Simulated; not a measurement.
Below is the output of a Python script on the program's Python interface that makes harmonic frequencies at the relaxed geometry of CHF2I, SMILES FC(F)I. Write a script that gives it. Level of theory (for the species named): CAM-B3LYP, def2-SVP basis, multiplicity 1.

```
atom    x (Å)    y (Å)    z (Å)
   F   0.2171  -0.5544   1.2818
   C   0.1436   0.0245   0.0216
   F   0.5771  -0.9340  -0.8304
   I  -1.7330   0.5277  -0.4944
   H   0.8451   0.8625  -0.0201
```

```console
$ python freq_chf2i.py
step   1  E = -14580.327284 eV  max force 2.5343 eV/A
step   2  E = -14580.538138 eV  max force 1.0849 eV/A
step   3  E = -14580.558807 eV  max force 0.7802 eV/A
step   4  E = -14580.585608 eV  max force 0.0904 eV/A
step   5  E = -14580.586055 eV  max force 0.0266 eV/A
step   6  E = -14580.586178 eV  max force 0.0076 eV/A
step   7  E = -14580.586181 eV  max force 0.0006 eV/A
bond        before    after (A)
F0-C1        1.3888   1.3289
C1-F2        1.3537   1.3289
C1-I3        2.0102   2.1692
C1-H4        1.0937   1.0998
angle F0-C1-F2: 109.03 deg
angle F0-C1-I3: 109.76 deg
angle F0-C1-H4: 110.35 deg
angle F2-C1-I3: 109.76 deg
angle F2-C1-H4: 110.35 deg
angle I3-C1-H4: 107.59 deg
mode  1     271.0 1/cm    33.60 meV
mode  2     278.0 1/cm    34.47 meV
mode  3     588.0 1/cm    72.90 meV
mode  4     646.9 1/cm    80.21 meV
mode  5    1163.5 1/cm   144.25 meV
mode  6    1211.4 1/cm   150.19 meV
mode  7    1282.5 1/cm   159.01 meV
mode  8    1397.0 1/cm   173.20 meV
mode  9    3142.6 1/cm   389.63 meV
imaginary modes: 0  zero-point energy: 0.6187 eV
T (K)   F_vib (eV)   S_vib (meV/K)   C_vib (meV/K)
 298.1      0.5999        0.1785          0.2655
 398.1      0.5776        0.2675          0.3520
 498.1      0.5465        0.3545          0.4240
deuterated (1/cm): 271 277 579 589 984 996 1150 1258 2319
zero-point energy falls by 0.0966 eV
```

One script that gives this output:

`freq_chf2i.py`
```python
'''Vibrations of CHF2I.'''

import dft as az
import numpy as np


def main() -> None:
    geometry_ang = [
        ('F', (0.2171, -0.5544, 1.2818)),
        ('C', (0.1436, 0.0245, 0.0216)),
        ('F', (0.5771, -0.934, -0.8304)),
        ('I', (-1.733, 0.5277, -0.4944)),
        ('H', (0.8451, 0.8625, -0.0201)),
    ]
    molecule = az.Crystal.molecule()
    for symbol, xyz in geometry_ang:
        molecule = molecule.atom(symbol, xyz)

    calc = (
        molecule.calculation()
        .basis(gaussian='def2-SVP')
        .functional('cam_b3lyp')
        .accuracy('medium')
    )
    symbols = [site.symbol for site in molecule.cartesian_sites]
    start = np.array([site.position_ang for site in molecule.cartesian_sites], dtype=float)
    def progress(event):
        if event['event'] == 'relax_step':
            row = event['data']
            print(f'step {row["step"]:3d}  E = {row["lagrangian_ev"]:.6f} eV  max force {row["allowed_force_max_ev_ang"]:.4f} eV/A')


    data = calc.relax(force_tolerance=0.003).session().plan().execute(on_event=progress).report
    end = np.array(data['positions_ang'])

    print('bond        before    after (A)')
    for i, j in [(0, 1), (1, 2), (1, 3), (1, 4)]:
        d0, d1 = (np.linalg.norm(xyz[i] - xyz[j]) for xyz in (start, end))
        print(f'{symbols[i]}{i}-{symbols[j]}{j}'.ljust(10), f'{d0:8.4f} {d1:8.4f}')
    for i, j, k in [(0, 1, 2), (0, 1, 3), (0, 1, 4), (2, 1, 3), (2, 1, 4), (3, 1, 4)]:
        u, v = end[i] - end[j], end[k] - end[j]
        print(f'angle {symbols[i]}{i}-{symbols[j]}{j}-{symbols[k]}{k}: {np.degrees(np.arccos(np.clip(u @ v / np.linalg.norm(u) / np.linalg.norm(v), -1, 1))):.2f} deg')

    # frequencies need a stationary point, so they are taken at the relaxed geometry
    minimum = az.Crystal.molecule()
    for symbol, xyz in zip(symbols, end):
        minimum = minimum.atom(symbol, xyz.tolist())
    vibrating = (
        minimum.calculation()
        .basis(gaussian='def2-SVP')
        .functional('cam_b3lyp')
        .accuracy('medium')
        .phonons(temperatures=(298.15, 498.15, 100))
    )
    vib = vibrating.run(threads=1).report['vibrations']
    sums = vib['harmonic_sums']
    modes = [m['omega_inv_cm'] for m in sums['modes_at_gamma'] if m['rigid_motion'] == 'no']
    for number, w in enumerate(modes, start=1):
        print(f'mode {number:2d} {w:9.1f} 1/cm {w / 8065.544 * 1000:8.2f} meV')
    print('imaginary modes:', sum(w < 0 for w in modes), ' zero-point energy:', round(sums['zero_point_energy_ev'], 4), 'eV')
    print('T (K)   F_vib (eV)   S_vib (meV/K)   C_vib (meV/K)')
    for row in zip(sums['temperatures_k'], sums['vibrational_free_energy_ev'], vib['entropy_ev_per_k'], vib['heat_capacity_ev_per_k']):
        print(f'{row[0]:6.1f} {row[1]:11.4f} {1000 * row[2]:13.4f} {1000 * row[3]:15.4f}')

    # all hydrogen replaced by deuterium
    heavier = vibrating.phonons(masses={'H': 2.014102}).run(threads=1).report['vibrations']['harmonic_sums']
    print('deuterated (1/cm):', ' '.join(f'{m["omega_inv_cm"]:.0f}' for m in heavier['modes_at_gamma'] if m['rigid_motion'] == 'no'))
    print('zero-point energy falls by', round(sums['zero_point_energy_ev'] - heavier['zero_point_energy_ev'], 4), 'eV')


if __name__ == '__main__':
    main()
```

What to keep in mind:
- These settings explore the input space; basis and method may be short of convergence.
- The frequencies are harmonic and unscaled, in a modest basis. The result belongs to the one conformer reached from this start, and soft torsions count as harmonic oscillators.
- def2 sets replace the cores of elements past krypton by effective core potentials.
- Wall time of the script: 2.6 min on 1 thread of Arm Neoverse V1, on a shared host, peak memory 0.25 GiB.

(A comment or docstring line of the script was reworded after the run, the code is as it ran; lines on the test bed's own set-up are left out of the output.)
